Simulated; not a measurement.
**CaNi3: candidate structures**

2 trial structures of CaNi3 are relaxed, then compared.

Method: DFT PBE, scalar-relativistic, plane waves, PAW.

1 further run of the same task is left out (it didn't finish).

**1. The system as given**

It takes space group Pm-3n (No. 223, cubic). The conventional cell has a = 4.885 Å, b = 4.885 Å, c = 4.885 Å, α = 90.00°, β = 90.00°, γ = 90.00°. Ca (site symmetry m-3) has 12 Ni at 2.73 Å as nearest neighbours. Ni (site symmetry -4m2) is surrounded by 2 Ni at 2.44 Å and 4 Ca at 2.73 Å.

Coordinates:

```
CELL_PARAMETERS angstrom
4.88475 0.00000 0.00000
0.00000 4.88475 0.00000
0.00000 0.00000 4.88475
ATOMIC_POSITIONS crystal
Ca 0.00000 0.00000 0.00000
Ca 0.50000 0.50000 0.50000
Ni 0.00000 0.50000 0.25000
Ni 0.00000 0.50000 0.75000
Ni 0.25000 0.00000 0.50000
Ni 0.75000 0.00000 0.50000
Ni 0.50000 0.75000 0.00000
Ni 0.50000 0.25000 0.00000
```

This is candidate A: A15 type (Pm-3n, No. 223).

**2. A first look at the start (candidate A)**

input.yaml reads:

```yaml
crystal:
  lattice:
    - [4.8847494157, 0.0, 0.0]
    - [0.0, 4.8847494157, 0.0]
    - [0.0, 0.0, 4.8847494157]
  atoms:
    - { symbol: Ca, position: [0.0, 0.0, 0.0] }
    - { symbol: Ca, position: [0.5, 0.5, 0.5] }
    - { symbol: Ni, position: [0.0, 0.5, 0.25], spin: 2.0 }
    - { symbol: Ni, position: [0.0, 0.5, 0.75], spin: 2.0 }
    - { symbol: Ni, position: [0.25, 0.0, 0.5], spin: 2.0 }
    - { symbol: Ni, position: [0.75, 0.0, 0.5], spin: 2.0 }
    - { symbol: Ni, position: [0.5, 0.75, 0.0], spin: 2.0 }
    - { symbol: Ni, position: [0.5, 0.25, 0.0], spin: 2.0 }
basis:
  ecutwfc: 420
kpoints:
  mp_grid: { grid: [4, 4, 4] }
hamiltonian:
  xc: pbe
scf:
  occupations: { method: gaussian, width: 0.1 }
  lower_state_search: "off"
output:
  forces: true
  stress: true
  eigenvalues: true
  populations: true
magnetization:
  spin_polarized: true
```

Started as:

```sh
> dft run input.yaml --threads 1 --pin off --max-ram 2560MiB --backend cpu --events-out ev --progress --plain --runs-dir out
```

The log of the run, shortened:

```text
[...]
SCF converged after 13 iterations
Magnetization: 2.1289 μB (65.0644 up, 62.9356 down)
Absolute magnetization: 2.6075 μB (∫|ρ↑−ρ↓|, with the PAW one-centre terms)
Spin contamination: 0.0424 ħ² per cell (⟨S²⟩ above its minimum at these occupations)
[...]
Free energy (F): -38669.277741 eV
[...]
E sigma→0 (E₀):  -38669.240966 eV
Entropy (-TS):   -0.073549 eV (-9.194 meV/atom)
Fermi energy:    13.304244 eV
[...]
--- Forces (eV/Å), atoms counted from 1 ---
  atom   1  Ca     0.00000000     0.00000000     0.00000000
  atom   2  Ca     0.00000000    -0.00000000     0.00000000
  atom   3  Ni     0.00000000     0.00000000    -0.00000000
[...]
  atom   7  Ni    -0.00000000     0.00000000     0.00000000
  atom   8  Ni     0.00000000     0.00000000     0.00000000
[...]
--- Stress (GPa, compression-positive) ---
        2.129924       0.000000       0.000000
       -0.000000       2.129924       0.000000
        0.000000       0.000000       2.129924
  P = ⅓ Tr σ = 2.1299 GPa (21.299 kbar)
--- Band table (eV; the first three rows and the last of 20) ---
[...]
--- Löwdin populations: 8 sites ---
  site symbol       q [e]    m [muB]
     0     Ca      8.7046    -0.0166
     1     Ca      8.7046    -0.0166
     2     Ni     18.0464     0.3938
     3     Ni     18.0464     0.3938
     4     Ni     18.0464     0.3938
     5     Ni     18.0464     0.3938
     6     Ni     18.0464     0.3938
     7     Ni     18.0464     0.3938
  spilling = 0.018069 (of n_electrons = 128.000000)
```

Wall time 21 s (1 thread of Intel Xeon Platinum 8488C (Sapphire Rapids), shared host); peak memory 0.52 GiB.

Site by site:

| atom | moment in the atom's sphere (μB) | Löwdin electrons |
| --- | --- | --- |
| Ca1 | -0.02 | 8.70 |
| Ca2 | -0.02 | 8.70 |
| Ni3 | 0.39 | 18.05 |
| Ni4 | 0.39 | 18.05 |
| Ni5 | 0.39 | 18.05 |
| Ni6 | 0.39 | 18.05 |
| Ni7 | 0.39 | 18.05 |
| Ni8 | 0.39 | 18.05 |

The Löwdin counts miss 2.31 of the 128 electrons, which the atomic orbitals do not span, so they are no charges.

From the probe: pressure 2.1 GPa, largest force 0.00 eV/Å, gap on this mesh none (metal). The gap decides the next run's mesh: 8×8×8 points.

**3. Relaxing cell and atoms (candidate A)**

input.yaml reads:

```yaml
crystal:
  lattice:
    - [4.8847494157, 0.0, 0.0]
    - [0.0, 4.8847494157, 0.0]
    - [0.0, 0.0, 4.8847494157]
  atoms:
    - { symbol: Ca, position: [0.0, 0.0, 0.0] }
    - { symbol: Ca, position: [0.5, 0.5, 0.5] }
    - { symbol: Ni, position: [0.0, 0.5, 0.25], spin: 0.43 }
    - { symbol: Ni, position: [0.0, 0.5, 0.75], spin: 0.43 }
    - { symbol: Ni, position: [0.25, 0.0, 0.5], spin: 0.43 }
    - { symbol: Ni, position: [0.75, 0.0, 0.5], spin: 0.43 }
    - { symbol: Ni, position: [0.5, 0.75, 0.0], spin: 0.43 }
    - { symbol: Ni, position: [0.5, 0.25, 0.0], spin: 0.43 }
basis:
  ecutwfc: 420
kpoints:
  mp_grid: { grid: [8, 8, 8] }
hamiltonian:
  xc: pbe
scf:
  occupations: { method: gaussian, width: 0.1 }
output:
  forces: true
  stress: true
  eigenvalues: true
  populations: true
magnetization:
  spin_polarized: true
relax:
  adjacent_minimum: "off"
  f_tol: 0.01
  max_steps: 80
  cell: { stress_tol: 0.05 }
```

Started as:

```sh
> dft run input.yaml --threads 1 --pin off --max-ram 2560MiB --backend cpu --events-out ev --progress --plain --runs-dir out
```

The log of the run:

```text
Warning: RAYON_NUM_THREADS=1 ignored (pool sized by the plan → 1); use --threads N
Engine: dft, x86_64-unknown-linux-gnu
Pseudopotentials: kind: paw
Pseudopotential: Ca, paw, valence charge 10, recommended cutoff 420 eV (normal), Ca.paw
Pseudopotential: Ni, paw, valence charge 18, recommended cutoff 420 eV (normal), Ni.paw
Functional definition: PBE
  parameter kappa = 0.804
  parameter beta = 0.06672455060314922
  exchange = pbe_x(kappa = kappa, mu = beta*pi^2/3)
  correlation = pbe_c(beta = beta)
Crystal: 8 atoms, lattice volume = 116.554 Å³
Basis set: ecut = 420 eV, 2301 PW (Γ), exchange–correlation on 72×72×72 points (8 copies of the dense FFT grid, shifted against one another)
Bands: 79, of which v1, the nominal top of the filled ones, is band 64 counted from 1 (63 counted from 0)
Symmetry: 48 space group operations
Space group: Pm-3n (ITA 223), of the structure as read, at distance tolerance 4.9e-5 Å
Magnetic group: BNS 223.104 (UNI 1606), of the structure as read, at distance tolerance 4.9e-5 Å
k-points: 35 of 512
Non-local potential: Ca, projectors of the file, l = 0: 3, l = 1: 2, l = 2: 2
Non-local potential: Ni, projectors of the file, l = 0: 3, l = 1: 2, l = 2: 3, l = 3: 1
PAW form: soft (Blöchl's): semilocal exchange-correlation on the pseudo side does not see the compensation charge
PAW one-centre angular grid: Ca, 110 points (default); XC on 64 Gauss nodes
PAW one-centre angular grid: Ni, 590 points (default); XC on 64 Gauss nodes
Initial density: superposition of atomic densities (chi_scale 0.1, normalization cell, long waves kept (reshape's long-wave potential 0.00 eV rms))
Starting moments: Σ|m| = 2.58 μB on 6 of 8 sites
Initial wavefunctions: pseudopotential atomic-orbital guess
Functional: x = pbe(κ = 0.804, μ = 0.2195149727645171), c = pbe(β = 0.06672455060314922)
SCF iter   1: F=—  HF=-38669.385654 eV  |F-HF|=—  |Δ(HF+E_count)|=         —  Δρ=9.11e-2 (↑5.38e-2 ↓9.11e-2)  dr2=2.10e1  dr2_m=4.21e-1  M=3.216 μB ∫|m|=3.490 μB  β_m=0.30  ethr=3.10e-3  ⟨swp⟩=7.2  Hψ=22638  notcnv=0  defer=36
Mixer restart at iter 1: flushing history
preconditioner: auto → Kerker (q_TF=auto, 2.771 Å⁻¹)  [metal: Δε(μ)=0.005 eV  Ē_g=7.714 eV  σ=0.100 eV  W_gap=0.03  n_scr=32 (ndim 8)  ℏωp=30.0 eV  f_vac=0.000  D(μ)=17.95/eV (n_scr^D=256)]
spin=Collinear: Kerker preconditioning applied to the charge; magnetization (m = ρ↑ − ρ↓) channel mixes plain (no charge-response kernel on spin).
SCF iter   2: F=—  HF=-38662.941074 eV  |F-HF|=—  |Δ(HF+E_count)|=    6.44e0  Δρ=3.19e-2 (↑3.19e-2 ↓1.76e-2)  dr2=1.30e0  dr2_m=2.22e-1  M=3.092 μB ∫|m|=3.482 μB  β_m=0.29  ethr=3.10e-3  ⟨swp⟩=3.0  Hψ=11007  notcnv=0  defer=402
SCF iter   3: F=—  HF=-38664.670732 eV  |F-HF|=—  |Δ(HF+E_count)|=    1.73e0  Δρ=2.37e-2 (↑2.37e-2 ↓1.26e-2)  dr2=6.84e-1  dr2_m=1.38e-1  M=3.086 μB ∫|m|=3.530 μB  β_m=0.64  ethr=1.02e-3  ⟨swp⟩=2.1  Hψ=8746  notcnv=0  defer=447
SCF iter   4: F=—  HF=-38668.728768 eV  |F-HF|=—  |Δ(HF+E_count)|=    4.06e0  Δρ=2.82e-2 (↑2.23e-2 ↓2.82e-2)  dr2=2.02e0  dr2_m=1.30e-2  M=2.730 μB ∫|m|=3.387 μB  β_m=0.82  ethr=5.34e-4  ⟨swp⟩=2.9  Hψ=9352  notcnv=0  defer=447
SCF iter   5: F=—  HF=-38669.229027 eV  |F-HF|=—  |Δ(HF+E_count)|=   5.00e-1  Δρ=9.33e-3 (↑4.69e-3 ↓9.33e-3)  dr2=2.13e-1  dr2_m=7.07e-3  M=2.493 μB ∫|m|=3.129 μB  β_m=0.91  ethr=5.34e-4  ⟨swp⟩=2.0  Hψ=8422  notcnv=0  defer=447
SCF iter   6: F=—  HF=-38669.281058 eV  |F-HF|=—  |Δ(HF+E_count)|=         —  Δρ=8.42e-3 (↑2.02e-3 ↓8.42e-3)  dr2=1.02e-1  dr2_m=1.21e-2  M=2.346 μB ∫|m|=2.914 μB  β_m=0.91  ethr=1.66e-4  ⟨swp⟩=1.6  Hψ=6425  notcnv=0  defer=469
Mixer restart at iter 6: flushing history
SCF iter   7: F=—  HF=-38669.355399 eV  |F-HF|=—  |Δ(HF+E_count)|=   7.43e-2  Δρ=8.38e-3 (↑8.38e-3 ↓7.34e-3)  dr2=1.31e-1  dr2_m=3.10e-4  M=2.348 μB ∫|m|=2.912 μB  β_m=0.57  ethr=7.93e-5  ⟨swp⟩=2.0  Hψ=10165  notcnv=0  defer=478
SCF iter   8: F=—  HF=-38669.302653 eV  |F-HF|=—  |Δ(HF+E_count)|=   5.27e-2  Δρ=3.30e-3 (↑7.75e-4 ↓3.30e-3)  dr2=1.45e-2  dr2_m=3.45e-3  M=2.300 μB ∫|m|=2.844 μB  β_m=0.61  ethr=7.93e-5  ⟨swp⟩=2.1  Hψ=9158  notcnv=0  defer=471
SCF iter   9: F=—  HF=-38669.302693 eV  |F-HF|=—  |Δ(HF+E_count)|=   4.09e-5  Δρ=1.37e-3 (↑1.37e-3 ↓1.24e-3)  dr2=3.61e-3  dr2_m=7.44e-6  M=2.286 μB ∫|m|=2.812 μB  β_m=0.88  ethr=1.14e-5  ⟨swp⟩=2.0  Hψ=7824  notcnv=0  defer=471
SCF iter  10: F=—  HF=-38669.302466 eV  |F-HF|=—  |Δ(HF+E_count)|=   2.28e-4  Δρ=3.77e-4 (↑2.98e-4 ↓3.77e-4)  dr2=2.40e-4  dr2_m=9.05e-5  M=2.287 μB ∫|m|=2.811 μB  β_m=0.81  ethr=2.82e-6  ⟨swp⟩=2.0  Hψ=7612  notcnv=0  defer=471
SCF iter  11: F=—  HF=-38669.302379 eV  |F-HF|=—  |Δ(HF+E_count)|=   8.71e-5  Δρ=1.64e-4 (↑9.73e-5 ↓1.64e-4)  dr2=5.22e-5  dr2_m=1.30e-5  M=2.287 μB ∫|m|=2.809 μB  β_m=0.91  ethr=1.87e-7  ⟨swp⟩=2.3  Hψ=8014  notcnv=0  defer=471
SCF iter  12: F=—  HF=-38669.302359 eV  |F-HF|=—  |Δ(HF+E_count)|=   1.95e-5  Δρ=1.78e-5 (↑1.67e-5 ↓1.78e-5)  dr2=1.69e-6  dr2_m=8.88e-8  M=2.288 μB ∫|m|=2.809 μB  β_m=0.91  ethr=4.08e-8  ⟨swp⟩=2.0  Hψ=7948  notcnv=0  defer=471
SCF iter  13: F=—  HF=-38669.302359 eV  |F-HF|=—  |Δ(HF+E_count)|=   3.33e-8  Δρ=1.39e-5 (↑5.59e-6 ↓1.39e-5)  dr2=4.83e-7  dr2_m=2.31e-8  M=2.289 μB ∫|m|=2.809 μB  β_m=0.95  ethr=1.32e-9  ⟨swp⟩=2.0  Hψ=9272  notcnv=0  defer=471
SCF iter  14: F=—  HF=-38669.302359 eV  |F-HF|=—  |Δ(HF+E_count)|=   6.05e-8  Δρ=5.34e-7 (↑3.32e-7 ↓5.34e-7)  dr2=3.20e-10  dr2_m=6.38e-11  M=2.289 μB ∫|m|=2.809 μB  β_m=0.97  ethr=3.77e-10  ⟨swp⟩=2.0  Hψ=7557  notcnv=0  defer=471
SCF iter  15: F=-38669.302359 eV  HF=-38669.302359 eV  |F-HF|=2.53e-9  |Δ(HF+E_count)|=  6.33e-10  Δρ=1.47e-6 (↑4.78e-7 ↓1.47e-6)  dr2=3.03e-9  dr2_m=2.75e-10  M=2.289 μB ∫|m|=2.809 μB  ethr=1.00e-12  ⟨swp⟩=7.6  Hψ=23198  notcnv=0
SCF 1 converged in 15 iterations: F = -38669.302359 eV  dr2 = 3.03e-9
relax step   1: F+E_penalty+E_count = -38669.30235925 eV  Δ(F+E_penalty+E_count) = +0.000e0 eV  max|allowed force component| = 3.007e-17 eV/Å  Δτ_max = 0.0000 Å  P = +2.252 GPa  Ω = 116.554 Å³  (15 SCF iters, dr2 threshold 1.00e-7 eV, accepted)
[... 18 lines left out ...]
relax step   2: F+E_penalty+E_count = -38669.32107062 eV  Δ(F+E_penalty+E_count) = -1.871e-2 eV  max|allowed force component| = 8.847e-17 eV/Å  Δτ_max = 0.0000 Å  P = +0.491 GPa  Ω = 118.818 Å³  energy of the carried Pulay correction = -4.553e-4 eV  (9 SCF iters, dr2 threshold 8.00e-7 eV, accepted)
[... 13 lines left out ...]
relax step   3: F+E_penalty+E_count = -38669.32196392 eV  Δ(F+E_penalty+E_count) = -8.933e-4 eV  max|allowed force component| = 5.927e-17 eV/Å  Δτ_max = 0.0000 Å  P = +0.019 GPa  Ω = 119.466 Å³  energy of the carried Pulay correction = -5.839e-4 eV  (8 SCF iters, dr2 threshold 6.04e-7 eV, accepted)
[... 16 lines left out ...]
relax step   4: F+E_penalty+E_count = -38669.32246507 eV  Δ(F+E_penalty+E_count) = -5.012e-4 eV  max|allowed force component| = 5.551e-17 eV/Å  Δτ_max = 0.0000 Å  P = +0.009 GPa  Ω = 119.466 Å³  stress off target by 8.83e-3 GPa  SCF on the basis re-selected at this cell (its energy is not comparable with the rows above)  (11 SCF iters)
basis re-selected at this cell: Δ(F+E_penalty+E_count) = -5.012e-4 eV, ΔP = -0.011 GPa vs the last step (what re-selecting the basis moved, of the pressure what is left beyond the Pulay correction that the steps carried, after the strain that the cell walked since its last selection, with what the two solves' SCF thresholds leave and, on support functions, any second-order correction that the steps lacked; it is no measure of the basis error at this ecutwfc). This SCF's stress stands 8.83e-3 GPa from its target on what of the cell is left free (relax.cell.stress_tol is 5.00e-2 GPa) and its largest allowed force component is 5.55e-17 eV/Å (relax.f_tol is 1.00e-2 eV/Å): within both
SCF converged after 11 iterations
Magnetization: 2.3708 μB (65.1854 up, 62.8146 down)
Absolute magnetization: 2.9324 μB (∫|ρ↑−ρ↓|, with the PAW one-centre terms)
Spin contamination: 0.0571 ħ² per cell (⟨S²⟩ above its minimum at these occupations)
Per-site moments (μB) at R_I (Å): [(-0.028047628141188035, 1.135699608789809), (-0.02804762814118766, 1.135699608789809), (0.4392886864694386, 1.0158006109095719), (0.4392886864694386, 1.0158006109095719), (0.43928868646943786, 1.0158006109095719), (0.4392886864694382, 1.0158006109095719), (0.43928868646943764, 1.0158006109095719), (0.439288686469438, 1.0158006109095719)]
Free energy (F): -38669.322465 eV
Harris-Foulkes:  -38669.322465 eV  (|F-HF|=3.64e-11)
Internal energy: -38669.254091 eV  (E = F + TS)
E sigma→0 (E₀):  -38669.288278 eV
Entropy (-TS):   -0.068374 eV (-8.547 meV/atom)
Fermi energy:    12.911497 eV
--- Per-component energies (eV) ---
  E_band       = -2335.368584
  E_kinetic    = 2263.817788
  E_local      = -25632.374181  (includes V_loc(G=0)·N_el)
  E_nonlocal   = 3979.210848
  E_hartree    = 10694.861427
  E_xc         = -777.632340
  E_vxc        = -990.660935  (∫ρ·V_xc dr)
  E_paw        = -11529.900787  (= ΣΔE_a)
  E_vpaw       = -3345.089087  (= ΣTr[D̂ρ^β])
  E_aug_tail   = 0.002878  (compensation charges beyond the density's cutoff)
  E_ewald      = -17667.239724
  E_smearing   = -0.068374  (= −TS)
  E_closure    = -0.000000  (closes the sum)
  Σ components = -38669.322465   (vs F -38669.322465, Δ=0.00e0)
--- Forces (eV/Å), atoms counted from 1 ---
  atom   1  Ca    -0.00000000    -0.00000000     0.00000000
  atom   2  Ca    -0.00000000    -0.00000000     0.00000000
  atom   3  Ni    -0.00000000     0.00000000     0.00000000
  atom   4  Ni     0.00000000    -0.00000000    -0.00000000
  atom   5  Ni    -0.00000000     0.00000000     0.00000000
  atom   6  Ni     0.00000000    -0.00000000    -0.00000000
  atom   7  Ni    -0.00000000    -0.00000000     0.00000000
  atom   8  Ni     0.00000000     0.00000000    -0.00000000
  max |Σ_I F_I| component: 2.31e-17 eV/Å
--- Stress (GPa, compression-positive) ---
        0.008830       0.000000      -0.000000
       -0.000000       0.008830       0.000000
       -0.000000       0.000000       0.008830
  P = ⅓ Tr σ = 0.0088 GPa (0.088 kbar)
--- Band table (eV; the first three rows and the last of 70) ---
  k-point 0 ↑: bands = ["-89.8172", "-89.8153", "-89.8153", "-89.8030", "-89.8030", "-89.8030", "-50.3575", "-50.3575", "-50.3514", "-50.2268", "-50.2268", "-50.2268", "-50.1933", "-50.1933", "-50.1933", "-50.1782", "-50.1782", "-50.1782", "-50.1757", "-50.1757", "-50.1757", "-50.1714", "-50.1714", "-50.1714", "-26.1671", "-26.1585", "-7.3759", "-7.3759", "-7.3759", "-7.3256", "-7.3256", "-7.3256", "6.4044", "9.5358", "9.5358", "10.4981", "10.4981", "10.4981", "10.5378", "10.9461", "11.0226", "11.0334", "11.0334", "11.0334", "11.1716", "11.1716", "11.1716", "11.2970", "11.2970", "11.6042", "11.6042", "11.6042", "12.1246", "12.1246", "12.1246", "12.2030", "12.2030", "12.3792", "12.3792", "12.3792", "12.4009", "12.4009", "12.4009", "12.4922", "12.4922", "14.3801", "14.3801", "14.3801", "16.2388", "16.2388", "16.2388", "16.2545", "16.2545", "17.1665", "17.9449", "17.9449", "17.9449", "20.2927", "20.2927"]
[... 3 lines left out ...]
--- Relaxed structure (3 steps of the walk, 3 accepted, 1 SCFs on fresh bases) ---
  F+E_penalty+E_count = -38669.32246507 eV   max|allowed force component| = 5.551e-17 eV/Å   (the final SCF, on the basis selected at the relaxed cell)
  cell:  # Å, volume = 119.4658 Å³
    - [4.925093871076713, 2.246918268451775e-34, 1.6049416203226964e-34]
    - [2.246918268451775e-34, 4.925093871076713, -3.209883240645393e-34]
    - [3.2098832406453924e-35, -3.209883240645393e-34, 4.925093871076713]
  atoms:
    - { symbol: Ca, position: [1.612005889063569e-35, -5.8525054571097736e-36, 6.160532060115553e-37] }
    - { symbol: Ca, position: [0.5, 0.5, 0.5] }
    - { symbol: Ni, position: [3.798994770404586e-36, 0.5, 0.25] }
    - { symbol: Ni, position: [-2.772239427052004e-36, 0.5, 0.7500000000000001] }
    - { symbol: Ni, position: [0.25, -2.803042087352576e-35, 0.5] }
    - { symbol: Ni, position: [0.7500000000000001, 1.0339426307560602e-34, 0.5] }
    - { symbol: Ni, position: [0.5, 0.7500000000000001, -1.088360663953746e-35] }
    - { symbol: Ni, position: [0.5, 0.25, 1.540133015028888e-35] }
--- Löwdin populations: 8 sites ---
  site symbol       q [e]    m [muB]
     0     Ca      8.7118    -0.0187
     1     Ca      8.7118    -0.0187
     2     Ni     18.0481     0.4404
     3     Ni     18.0481     0.4404
     4     Ni     18.0481     0.4404
     5     Ni     18.0481     0.4404
     6     Ni     18.0481     0.4404
     7     Ni     18.0481     0.4404
  spilling = 0.017876 (of n_electrons = 128.000000)
```

Wall time 4.1 min (1 thread of Intel Xeon Platinum 8488C (Sapphire Rapids), shared host); peak memory 0.8 GiB.

Relaxation path:

```
step  energy from step 1 (eV/cell)  largest force component (eV/Å)  pressure (GPa)  volume (Å³)
   1                        0.0000                          0.0000            2.25       116.55
   2                       -0.0187                          0.0000            0.49       118.82
   3                       -0.0196                          0.0000            0.02       119.47
   4                       -0.0201                          0.0000            0.01       119.47
```

Step 1 is the start. Step 4 repeats the geometry before it on a plane-wave basis chosen anew for that cell, so its energy need not be comparable with the rows above.

|  | before | after | change |
| --- | --- | --- | --- |
| a (Å) | 4.885 | 4.925 | +0.8 % |
| b (Å) | 4.885 | 4.925 | +0.8 % |
| c (Å) | 4.885 | 4.925 | +0.8 % |
| volume (Å³/atom) | 14.57 | 14.93 | +2.5 % |
| shortest distance (Å) | 2.442 | 2.463 | +0.8 % |
| space group (0.01 Å) | Pm-3n | Pm-3n | same |

Forces and stress were held to the start's 48 operations: a distortion of lower symmetry was not tested.

Per atom:

| atom | moment in the atom's sphere (μB) | Löwdin electrons |
| --- | --- | --- |
| Ca1 | -0.03 | 8.71 |
| Ca2 | -0.03 | 8.71 |
| Ni3 | 0.44 | 18.05 |
| Ni4 | 0.44 | 18.05 |
| Ni5 | 0.44 | 18.05 |
| Ni6 | 0.44 | 18.05 |
| Ni7 | 0.44 | 18.05 |
| Ni8 | 0.44 | 18.05 |

The Löwdin counts miss 2.29 of the 128 electrons, which the atomic orbitals do not span, so they are no charges.

(Part 1 of 4 ends here.)
